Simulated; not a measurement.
# TlSiF6: a trial structure relaxed, part 2 of 3

Where does this trial cell of TlSiF6 go when cell and atoms are let free?

DFT PBE, scalar-relativistic, plane waves, PAW. The steps go on from the part before.

## (3) Coarse relaxation

input.yaml reads:

```yaml
crystal:
  lattice:
    - [-2.8991378, 2.8991378, 4.1]
    - [2.8991378, -2.8991378, 4.1]
    - [2.8991378, 2.8991378, -4.1]
  atoms:
    - { symbol: Tl, position: [0.0, 0.0, 0.0] }
    - { symbol: Si, position: [0.5, 0.5, 0.0] }
    - { symbol: F, position: [0.2119066, 0.29782928, 0.50973589] }
    - { symbol: F, position: [0.70217072, 0.2119066, 0.91407732] }
    - { symbol: F, position: [0.74513206, 0.74513206, 0.0] }
    - { symbol: F, position: [0.7880934, 0.70217072, 0.49026411] }
    - { symbol: F, position: [0.29782928, 0.7880934, 0.08592268] }
    - { symbol: F, position: [0.25486794, 0.25486794, 0.0] }
basis:
  ecutwfc: 420
kpoints:
  mp_grid: { grid: [4, 4, 4] }
hamiltonian:
  xc: pbe
scf:
  occupations: { method: gaussian, width: 0.1 }
  lower_state_search: "off"
output:
  forces: true
  stress: true
  eigenvalues: true
relax:
  adjacent_minimum: "off"
  f_tol: 0.04
  max_steps: 70
  cell: { stress_tol: 0.4 }
```

The run is started by

```sh
dft run input.yaml --threads 1 --pin off --max-ram 2560MiB --backend cpu --events-out ev --progress --plain --runs-dir out
```

The log of the run:

```text
Warning: RAYON_NUM_THREADS=1 ignored (pool sized by the plan → 1); use --threads N
Engine: dft, x86_64-unknown-linux-gnu
Pseudopotentials: kind: paw
Pseudopotential: Tl, paw, valence charge 13, recommended cutoff 420 eV (normal), Tl.paw
Pseudopotential: Si, paw, valence charge 4, recommended cutoff 420 eV (normal), Si.paw
Pseudopotential: F, paw, valence charge 7, recommended cutoff 420 eV (normal), F.paw
Functional definition: PBE
  parameter kappa = 0.804
  parameter beta = 0.06672455060314922
  exchange = pbe_x(kappa = kappa, mu = beta*pi^2/3)
  correlation = pbe_c(beta = beta)
Crystal: 8 atoms, lattice volume = 137.842 Å³
Basis set: ecut = 420 eV, 2733 PW (Γ), exchange–correlation on 80×80×80 points (8 copies of the dense FFT grid, shifted against one another)
Bands: 38, of which v1, the nominal top of the filled ones, is band 30 counted from 1 (29 counted from 0)
Symmetry: 8 space group operations
Space group: I4/m (ITA 87), of the structure as read, at distance tolerance 5.2e-5 Å
k-points: 14 of 64
Non-local potential: Tl, projectors of the file, l = 0: 2, l = 1: 2, l = 2: 2, l = 3: 1
Non-local potential: Si, projectors of the file, l = 0: 2, l = 1: 2, l = 2: 2
Non-local potential: F, projectors of the file, l = 0: 2, l = 1: 2, l = 2: 1
PAW form: soft (Blöchl's): semilocal exchange-correlation on the pseudo side does not see the compensation charge
PAW one-centre angular grid: Tl, 590 points (default); XC on 64 Gauss nodes
PAW one-centre angular grid: Si, 110 points (default); XC on 64 Gauss nodes
PAW one-centre angular grid: F, 110 points (default); XC on 64 Gauss nodes
Initial density: superposition of atomic densities (neutral atoms: chi_scale 0, normalization atom), corrected by the library's trained network
Initial wavefunctions: pseudopotential atomic-orbital guess
Functional: x = pbe(κ = 0.804, μ = 0.2195149727645171), c = pbe(β = 0.06672455060314922)
SCF iter   1: F=—  HF=-16929.092006 eV  |F-HF|=—  |Δ(HF+E_count)|=         —  Δρ=1.63e-3  dr2=2.61e-3  ethr=1.77e-3  ⟨swp⟩=7.0  Hψ=2325  notcnv=0  defer=2
preconditioner: auto → LDOS  [metal: Δε(μ)=0.077 eV  Ē_g=16.119 eV  σ=0.100 eV  W_gap=0.39  n_scr=26 (ndim 8)  ℏωp=24.3 eV  f_vac=0.280  D(μ)=2.54/eV (n_scr^D=14)  β→1.0]
SCF iter   2: F=—  HF=-16929.093991 eV  |F-HF|=—  |Δ(HF+E_count)|=   1.99e-3  Δρ=5.66e-4  dr2=3.70e-4  ethr=4.43e-6  ⟨swp⟩=2.0  Hψ=1106  notcnv=0  defer=25
SCF iter   3: F=—  HF=-16929.093951 eV  |F-HF|=—  |Δ(HF+E_count)|=   3.99e-5  Δρ=4.19e-4  dr2=2.38e-4  ethr=6.27e-7  ⟨swp⟩=2.0  Hψ=883  notcnv=0  defer=25
SCF iter   4: F=—  HF=-16929.093897 eV  |F-HF|=—  |Δ(HF+E_count)|=   5.43e-5  Δρ=1.46e-4  dr2=4.81e-5  ethr=4.03e-7  ⟨swp⟩=2.5  Hψ=841  notcnv=0  defer=25
SCF iter   5: F=—  HF=-16929.093878 eV  |F-HF|=—  |Δ(HF+E_count)|=   1.87e-5  Δρ=6.42e-5  dr2=3.62e-6  ethr=8.15e-8  ⟨swp⟩=2.6  Hψ=802  notcnv=0  defer=25
SCF iter   6: F=—  HF=-16929.093877 eV  |F-HF|=—  |Δ(HF+E_count)|=   6.95e-7  Δρ=1.08e-5  dr2=1.06e-7  ethr=6.14e-9  ⟨swp⟩=2.0  Hψ=882  notcnv=0  defer=25
SCF iter   7: F=-16929.093877 eV  HF=-16929.093877 eV  |F-HF|=5.68e-10  |Δ(HF+E_count)|=   1.63e-9  Δρ=2.46e-6  dr2=5.95e-9  ethr=1.69e-10  ⟨swp⟩=9.6  Hψ=2233  notcnv=0
SCF 1 converged in 7 iterations: F = -16929.093877 eV  dr2 = 5.95e-9
relax step   1: F+E_penalty+E_count = -16929.09387724 eV  Δ(F+E_penalty+E_count) = +0.000e0 eV  max|allowed force component| = 3.446e0 eV/Å  Δτ_max = 0.0000 Å  P = -1.024 GPa  Ω = 137.842 Å³  (7 SCF iters, dr2 threshold 1.00e-7 eV, accepted)
Crystal: 8 atoms, lattice volume = 139.492 Å³
Initial density: handed on by an earlier stage of this run
Initial wavefunctions: those handed on with the density
iter 1 solved again at ethr=4.49e-4 eV; its pass at ethr=3.10e-3 eV (dr2=2.65e-1 eV) is discarded
SCF iter   1: F=—  HF=-16931.157894 eV  |F-HF|=—  |Δ(HF+E_count)|=         —  Δρ=2.76e-2  dr2=2.58e-1  ethr=4.49e-4  ⟨swp⟩=1.6  Hψ=2545  notcnv=0
preconditioner: auto → LDOS  [metal: Δε(μ)=0.073 eV  Ē_g=16.389 eV  σ=0.100 eV  W_gap=0.36  n_scr=26 (ndim 8)  ℏωp=24.1 eV  f_vac=0.290  D(μ)=2.73/eV (n_scr^D=14)  β→1.0]
SCF iter   2: F=—  HF=-16931.185577 eV  |F-HF|=—  |Δ(HF+E_count)|=   2.77e-2  Δρ=5.88e-3  dr2=6.17e-2  ethr=4.37e-4  ⟨swp⟩=3.0  Hψ=930  notcnv=0
SCF iter   3: F=—  HF=-16931.170011 eV  |F-HF|=—  |Δ(HF+E_count)|=   1.56e-2  Δρ=3.85e-3  dr2=1.94e-2  ethr=1.05e-4  ⟨swp⟩=2.0  Hψ=945  notcnv=0
SCF iter   4: F=—  HF=-16931.168235 eV  |F-HF|=—  |Δ(HF+E_count)|=   1.78e-3  Δρ=2.84e-3  dr2=9.18e-3  ethr=3.30e-5  ⟨swp⟩=2.1  Hψ=925  notcnv=0  defer=22
SCF iter   5: F=—  HF=-16931.165427 eV  |F-HF|=—  |Δ(HF+E_count)|=   2.81e-3  Δρ=4.95e-4  dr2=2.31e-4  ethr=1.56e-5  ⟨swp⟩=2.0  Hψ=756  notcnv=0  defer=22
SCF iter   6: F=—  HF=-16931.165363 eV  |F-HF|=—  |Δ(HF+E_count)|=   6.41e-5  Δρ=1.99e-4  dr2=3.25e-5  ethr=3.92e-7  ⟨swp⟩=2.0  Hψ=888  notcnv=0  defer=22
SCF iter   7: F=—  HF=-16931.165363 eV  |F-HF|=—  |Δ(HF+E_count)|=   7.92e-7  Δρ=3.54e-5  dr2=1.19e-6  ethr=5.52e-8  ⟨swp⟩=2.0  Hψ=790  notcnv=0  defer=22
SCF iter   8: F=-16931.165364 eV  HF=-16931.165364 eV  |F-HF|=1.39e-8  |Δ(HF+E_count)|=   3.20e-7  Δρ=8.71e-6  dr2=6.85e-8  ethr=1.36e-9  ⟨swp⟩=9.4  Hψ=2363  notcnv=0
SCF 2 converged in 8 iterations: F = -16931.165364 eV  dr2 = 6.85e-8
relax step   2: F+E_penalty+E_count = -16931.16536364 eV  Δ(F+E_penalty+E_count) = -2.071e0 eV  max|allowed force component| = 3.476e0 eV/Å  Δτ_max = 0.1060 Å  P = -5.849 GPa  Ω = 139.492 Å³  energy of the carried Pulay correction = -5.571e-3 eV  (8 SCF iters, dr2 threshold 8.00e-7 eV, accepted)
Crystal: 8 atoms, lattice volume = 142.371 Å³
iter 1 solved again at ethr=2.12e-4 eV; its pass at ethr=3.10e-3 eV (dr2=1.25e-1 eV) is discarded
SCF iter   1: F=—  HF=-16932.850107 eV  |F-HF|=—  |Δ(HF+E_count)|=         —  Δρ=2.80e-2  dr2=1.25e-1  ethr=2.12e-4  ⟨swp⟩=1.3  Hψ=2583  notcnv=0
preconditioner: auto → LDOS  [insulator: Δε(μ)=0.100 eV  Ē_g=16.718 eV  σ=0.100 eV  W_gap=0.51  n_scr=26 (ndim 8)  ℏωp=23.9 eV  f_vac=0.304  D(μ)=3.52/eV (n_scr^D=14)  ε∞_Penn≈3.0  β→1.0]
SCF iter   2: F=—  HF=-16932.899363 eV  |F-HF|=—  |Δ(HF+E_count)|=   4.93e-2  Δρ=6.55e-3  dr2=2.55e-2  ethr=2.11e-4  ⟨swp⟩=2.1  Hψ=1035  notcnv=0
SCF iter   3: F=—  HF=-16932.892326 eV  |F-HF|=—  |Δ(HF+E_count)|=   7.04e-3  Δρ=1.89e-3  dr2=2.46e-3  ethr=4.32e-5  ⟨swp⟩=2.0  Hψ=1074  notcnv=0  defer=28
SCF iter   4: F=—  HF=-16932.891787 eV  |F-HF|=—  |Δ(HF+E_count)|=   5.39e-4  Δρ=4.42e-4  dr2=3.11e-4  ethr=4.17e-6  ⟨swp⟩=2.2  Hψ=832  notcnv=0  defer=28
SCF iter   5: F=—  HF=-16932.891706 eV  |F-HF|=—  |Δ(HF+E_count)|=   8.02e-5  Δρ=2.64e-4  dr2=1.10e-4  ethr=5.26e-7  ⟨swp⟩=2.5  Hψ=768  notcnv=0  defer=28
SCF iter   6: F=—  HF=-16932.891683 eV  |F-HF|=—  |Δ(HF+E_count)|=   2.38e-5  Δρ=1.26e-4  dr2=3.25e-5  ethr=1.86e-7  ⟨swp⟩=1.0  Hψ=483  notcnv=0  defer=28
SCF iter   7: F=-16932.891673 eV  HF=-16932.891673 eV  |F-HF|=1.51e-7  |Δ(HF+E_count)|=   9.29e-6  Δρ=3.00e-5  dr2=6.77e-7  ethr=1.36e-9  ⟨swp⟩=8.0  Hψ=2857  notcnv=0
SCF 3 converged in 7 iterations: F = -16932.891673 eV  dr2 = 6.77e-7
relax step   3: F+E_penalty+E_count = -16932.89167314 eV  Δ(F+E_penalty+E_count) = -1.726e0 eV  max|allowed force component| = 2.433e0 eV/Å  Δτ_max = 0.1043 Å  P = -7.312 GPa  Ω = 142.371 Å³  energy of the carried Pulay correction = -1.514e-2 eV  (7 SCF iters, dr2 threshold 8.00e-7 eV, accepted)
[... from here on, the SCF cycles and remarks between the steps are left out ...]
relax step   4: F+E_penalty+E_count = -16933.86866788 eV  Δ(F+E_penalty+E_count) = -9.770e-1 eV  max|allowed force component| = 4.192e-1 eV/Å  Δτ_max = 0.1056 Å  P = -1.128 GPa  Ω = 138.481 Å³  energy of the carried Pulay correction = -2.166e-3 eV  (8 SCF iters, dr2 threshold 8.00e-7 eV, accepted)
relax step   5: F+E_penalty+E_count = -16933.89442378 eV  Δ(F+E_penalty+E_count) = -2.576e-2 eV  max|allowed force component| = 1.577e-1 eV/Å  Δτ_max = 0.0320 Å  P = +0.648 GPa  Ω = 137.468 Å³  energy of the carried Pulay correction = +1.274e-3 eV  (7 SCF iters, dr2 threshold 8.00e-7 eV, accepted)
relax step   6: F+E_penalty+E_count = -16933.90335871 eV  Δ(F+E_penalty+E_count) = -8.935e-3 eV  max|allowed force component| = 4.532e-2 eV/Å  Δτ_max = 0.0326 Å  P = +0.135 GPa  Ω = 137.327 Å³  energy of the carried Pulay correction = +1.754e-3 eV  (7 SCF iters, dr2 threshold 8.00e-7 eV, accepted)
relax step   7: F+E_penalty+E_count = -16933.91561725 eV  Δ(F+E_penalty+E_count) = -1.226e-2 eV  max|allowed force component| = 3.531e-1 eV/Å  Δτ_max = 0.1843 Å  P = -1.482 GPa  Ω = 135.054 Å³  energy of the carried Pulay correction = +9.570e-3 eV  (10 SCF iters, dr2 threshold 1.28e-7 eV, accepted)
relax step   8: F+E_penalty+E_count = -16933.92398975 eV  Δ(F+E_penalty+E_count) = -8.373e-3 eV  max|allowed force component| = 7.263e-2 eV/Å  Δτ_max = 0.0867 Å  P = -0.177 GPa  Ω = 135.720 Å³  energy of the carried Pulay correction = +7.265e-3 eV  (7 SCF iters, dr2 threshold 8.00e-7 eV, accepted)
relax step   9: F+E_penalty+E_count = -16933.93112193 eV  Δ(F+E_penalty+E_count) = -7.132e-3 eV  max|allowed force component| = 6.280e-2 eV/Å  Δτ_max = 0.0407 Å  P = -0.221 GPa  Ω = 134.968 Å³  energy of the carried Pulay correction = +9.867e-3 eV  (8 SCF iters, dr2 threshold 3.30e-7 eV, accepted)
relax step  10: F+E_penalty+E_count = -16933.93927931 eV  Δ(F+E_penalty+E_count) = -8.157e-3 eV  max|allowed force component| = 6.686e-2 eV/Å  Δτ_max = 0.0746 Å  P = -0.205 GPa  Ω = 133.338 Å³  energy of the carried Pulay correction = +1.556e-2 eV  (9 SCF iters, dr2 threshold 2.47e-7 eV, accepted)
relax step  11: F+E_penalty+E_count = -16933.93921883 eV  Δ(F+E_penalty+E_count) = +6.048e-5 eV  max|allowed force component| = 1.011e-3 eV/Å  Δτ_max = 0.0149 Å  P = -0.007 GPa  Ω = 133.573 Å³  energy of the carried Pulay correction = +1.473e-2 eV  (7 SCF iters, dr2 threshold 2.79e-7 eV, accepted)
Initial wavefunctions: pseudopotential atomic-orbital guess (no wavefunctions were taken with the density)
iter 1 solved again at ethr=1.57e-7 eV; its pass at ethr=3.10e-3 eV (dr2=9.27e-5 eV) is discarded
SCF iter   1: F=—  HF=-16933.928971 eV  |F-HF|=—  |Δ(HF+E_count)|=         —  Δρ=3.09e-4  dr2=1.70e-5  ethr=1.57e-7  ⟨swp⟩=3.1  Hψ=4007  notcnv=0
preconditioner: auto → LDOS  [metal: Δε(μ)=0.032 eV  Ē_g=17.479 eV  σ=0.100 eV  W_gap=0.18  n_scr=26 (ndim 8)  ℏωp=24.7 eV  f_vac=0.287  D(μ)=6.12/eV (n_scr^D=58)  β→1.0]
SCF iter   2: F=—  HF=-16933.929147 eV  |F-HF|=—  |Δ(HF+E_count)|=   1.77e-4  Δρ=1.03e-4  dr2=6.09e-6  ethr=2.89e-8  ⟨swp⟩=2.0  Hψ=948  notcnv=0
SCF iter   3: F=—  HF=-16933.929142 eV  |F-HF|=—  |Δ(HF+E_count)|=   5.63e-6  Δρ=1.92e-5  dr2=1.90e-7  ethr=1.03e-8  ⟨swp⟩=2.0  Hψ=930  notcnv=0
SCF iter   4: F=—  HF=-16933.929143 eV  |F-HF|=—  |Δ(HF+E_count)|=   1.26e-6  Δρ=8.07e-6  dr2=6.98e-8  ethr=3.22e-10  ⟨swp⟩=2.0  Hψ=906  notcnv=0
SCF iter   5: F=—  HF=-16933.929143 eV  |F-HF|=—  |Δ(HF+E_count)|=   5.98e-9  Δρ=5.88e-6  dr2=5.10e-8  ethr=1.18e-10  ⟨swp⟩=1.0  Hψ=532  notcnv=0
SCF iter   6: F=—  HF=-16933.929143 eV  |F-HF|=—  |Δ(HF+E_count)|=   8.79e-9  Δρ=3.60e-6  dr2=1.81e-8  ethr=8.64e-11  ⟨swp⟩=1.8  Hψ=789  notcnv=0
SCF iter   7: F=-16933.929143 eV  HF=-16933.929143 eV  |F-HF|=3.52e-9  |Δ(HF+E_count)|=   3.51e-9  Δρ=1.20e-6  dr2=3.87e-9  ethr=8.68e-12  ⟨swp⟩=3.8  Hψ=2035  notcnv=0
SCF 12 converged in 7 iterations: F = -16933.929143 eV  dr2 = 3.87e-9
relax step  12: F+E_penalty+E_count = -16933.92914297 eV  Δ(F+E_penalty+E_count) = +1.008e-2 eV  max|allowed force component| = 2.310e-3 eV/Å  Δτ_max = 0.0000 Å  P = -0.211 GPa  Ω = 133.573 Å³  stress off target by 2.72e-1 GPa  SCF on the basis re-selected at this cell (its energy is not comparable with the rows above)  (7 SCF iters)
basis re-selected at this cell: Δ(F+E_penalty+E_count) = +1.008e-2 eV, ΔP = -0.204 GPa vs the last step (what re-selecting the basis moved, of the pressure what is left beyond the Pulay correction that the steps carried, after the strain that the cell walked since its last selection, with what the two solves' SCF thresholds leave and, on support functions, any second-order correction that the steps lacked; it is no measure of the basis error at this ecutwfc). This SCF's stress stands 2.72e-1 GPa from its target on what of the cell is left free (relax.cell.stress_tol is 4.00e-1 GPa) and its largest allowed force component is 2.31e-3 eV/Å (relax.f_tol is 4.00e-2 eV/Å): within both
SCF converged after 7 iterations
Free energy (F): -16933.929143 eV
Harris-Foulkes:  -16933.929143 eV  (|F-HF|=3.52e-9)
Internal energy: -16933.898526 eV  (E = F + TS)
E sigma→0 (E₀):  -16933.913834 eV
Entropy (-TS):   -0.030617 eV (-3.827 meV/atom)
Fermi energy:    1.437126 eV
--- Per-component energies (eV) ---
  E_band       = -423.221849
  E_kinetic    = 1623.567647
  E_local      = -5694.080557  (includes V_loc(G=0)·N_el)
  E_nonlocal   = 780.963219
  E_hartree    = 2173.182275
  E_xc         = -761.069937
  E_vxc        = -798.299453  (∫ρ·V_xc dr)
  E_paw        = -11886.852607  (= ΣΔE_a)
  E_vpaw       = -681.748738  (= ΣTr[D̂ρ^β])
  E_aug_tail   = 0.012292  (compensation charges beyond the density's cutoff)
  E_ewald      = -3169.620858
  E_smearing   = -0.030617  (= −TS)
  E_closure    = 0.000000  (closes the sum)
  Σ components = -16933.929143   (vs F -16933.929143, Δ=0.00e0)
--- Forces (eV/Å), atoms counted from 1 ---
  atom   1  Tl    -0.00000000     0.00000000    -0.00000000
  atom   2  Si    -0.00000000     0.00000000    -0.00000000
  atom   3  F     -0.00016961     0.00231008    -0.00000000
  atom   4  F      0.00231008     0.00016961     0.00000000
  atom   5  F     -0.00000000     0.00000000    -0.00011554
  atom   6  F      0.00016961    -0.00231008     0.00000000
  atom   7  F     -0.00231008    -0.00016961    -0.00000000
  atom   8  F      0.00000000     0.00000000     0.00011554
  max |Σ_I F_I| component: 4.34e-19 eV/Å
--- Stress (GPa, compression-positive) ---
       -0.271950       0.000001       0.000000
       -0.000001      -0.271950      -0.000000
        0.000000      -0.000000      -0.087760
  P = ⅓ Tr σ = -0.2106 GPa (-2.106 kbar)
--- Band table (eV; the first three rows and the last of 14) ---
  k-point 0: bands = ["-22.1631", "-20.9980", "-20.9980", "-20.9620", "-20.5798", "-20.5355", "-8.2735", "-8.2709", "-8.1522", "-8.1456", "-8.1456", "-7.2873", "-4.7009", "-4.5954", "-4.5954", "-2.9406", "-2.8028", "-2.8028", "-2.3281", "-2.2953", "-1.3600", "-1.3600", "-1.3449", "-1.3027", "-1.2929", "-1.1827", "-1.1827", "-0.4459", "-0.4459", "0.6390", "8.8005", "8.8462", "8.8462", "9.1573", "11.5083", "11.8124", "13.2484", "13.2484"]
  k-point 1: bands = ["-22.1311", "-21.0335", "-21.0178", "-20.9648", "-20.5685", "-20.5304", "-8.4240", "-8.2721", "-8.1472", "-8.1427", "-8.1397", "-6.8699", "-4.6447", "-4.5879", "-4.5198", "-3.2590", "-2.8415", "-2.7390", "-2.7369", "-2.2795", "-1.7094", "-1.5413", "-1.3917", "-1.2676", "-1.2636", "-1.2271", "-0.7185", "-0.5446", "-0.4528", "1.1190", "7.9573", "8.7155", "8.7428", "10.9901", "11.3211", "11.3315", "13.7957", "13.8358"]
  k-point 2: bands = ["-22.1048", "-21.0402", "-21.0364", "-20.9675", "-20.5822", "-20.5246", "-8.6071", "-8.2737", "-8.1488", "-8.1344", "-8.1322", "-6.1248", "-4.5908", "-4.5397", "-4.4613", "-4.3033", "-2.8763", "-2.6187", "-2.4460", "-2.2347", "-1.9461", "-1.7964", "-1.5315", "-1.3689", "-1.2380", "-1.2217", "-0.6040", "-0.4752", "-0.4587", "1.4859", "8.1345", "8.6397", "8.6872", "10.4434", "11.0713", "12.5724", "13.2963", "14.6701"]
  k-point 13: bands = ["-22.1244", "-21.0010", "-21.0010", "-20.9734", "-20.5790", "-20.5773", "-8.6222", "-8.2700", "-8.1532", "-8.1341", "-8.1341", "-6.0464", "-4.5344", "-4.5344", "-4.5046", "-4.2264", "-2.9571", "-2.6049", "-2.6049", "-2.3262", "-1.8561", "-1.6015", "-1.6015", "-1.3065", "-1.1707", "-1.1707", "-0.8812", "-0.5637", "-0.5637", "1.6579", "8.0680", "8.7221", "8.7221", "10.2902", "11.4118", "13.1752", "14.1337", "14.5246"]
--- Relaxed structure (11 steps of the walk, 11 accepted, 1 SCFs on fresh bases) ---
  F+E_penalty+E_count = -16933.92914297 eV   max|allowed force component| = 2.310e-3 eV/Å   (the final SCF, on the basis selected at the relaxed cell)
  cell:  # Å, volume = 133.5730 Å³
    - [-2.8399371469978365, 2.8399371469978365, 4.140389247441985]
    - [2.8399371469978365, -2.8399371469978365, 4.140389247441985]
    - [2.8399371469978365, 2.8399371469978365, -4.140389247441985]
  atoms:
    - { symbol: Tl, position: [-1.214609413458992e-19, -1.7755704201170962e-19, 2.4308310288514246e-19] }
    - { symbol: Si, position: [0.5, 0.5, 2.430831028851211e-19] }
    - { symbol: F, position: [0.2307986195339419, 0.36184561814086197, 0.5926442376748039] }
    - { symbol: F, position: [0.6381543818591381, 0.23079861953394193, 0.86895300139308] }
    - { symbol: F, position: [0.7071801445652754, 0.7071801445652754, 2.430831028851233e-19] }
    - { symbol: F, position: [0.769201380466058, 0.638154381859138, 0.4073557623251961] }
    - { symbol: F, position: [0.36184561814086214, 0.7692013804660582, 0.13104699860692007] }
    - { symbol: F, position: [0.2928198554347245, 0.2928198554347245, 2.4308310288512686e-19] }
```

Wall time 2.3 min (1 thread of Intel Xeon at 2.50GHz (Skylake/Cascade Lake), shared host); peak memory 0.44 GiB.

Relaxation path:

```csv
step,E - E(step 1) (eV/cell),largest force component (eV/Å),pressure (GPa),volume (Å³)
1,0.0000,3.4459,-1.02,137.84
2,-2.0715,3.4762,-5.85,139.49
3,-3.7978,2.4326,-7.31,142.37
4,-4.7748,0.4192,-1.13,138.48
5,-4.8005,0.1577,0.65,137.47
6,-4.8095,0.0453,0.14,137.33
7,-4.8217,0.3531,-1.48,135.05
8,-4.8301,0.0726,-0.18,135.72
9,-4.8372,0.0628,-0.22,134.97
10,-4.8454,0.0669,-0.20,133.34
11,-4.8453,0.0010,-0.01,133.57
12,-4.8353,0.0023,-0.21,133.57
```

Step 1 is the start. Step 12 repeats the geometry before it on a plane-wave basis chosen anew for that cell, so its energy need not be comparable with the rows above.

Lengths and angles in the start's conventional setting:

|  | before | after | change |
| --- | --- | --- | --- |
| a (Å) | 5.798 | 5.680 | -2.0 % |
| b (Å) | 5.798 | 5.680 | -2.0 % |
| c (Å) | 8.200 | 8.281 | +1.0 % |
| volume (Å³/atom) | 17.23 | 16.70 | -3.1 % |
| shortest distance (Å) | 2.010 | 1.716 | -14.6 % |
| space group (0.01 Å) | I4/m | I4/m | same |

Forces and stress were held to the start's 8 operations: a distortion of lower symmetry was not tested.

(Continued in part 3 of 3.)
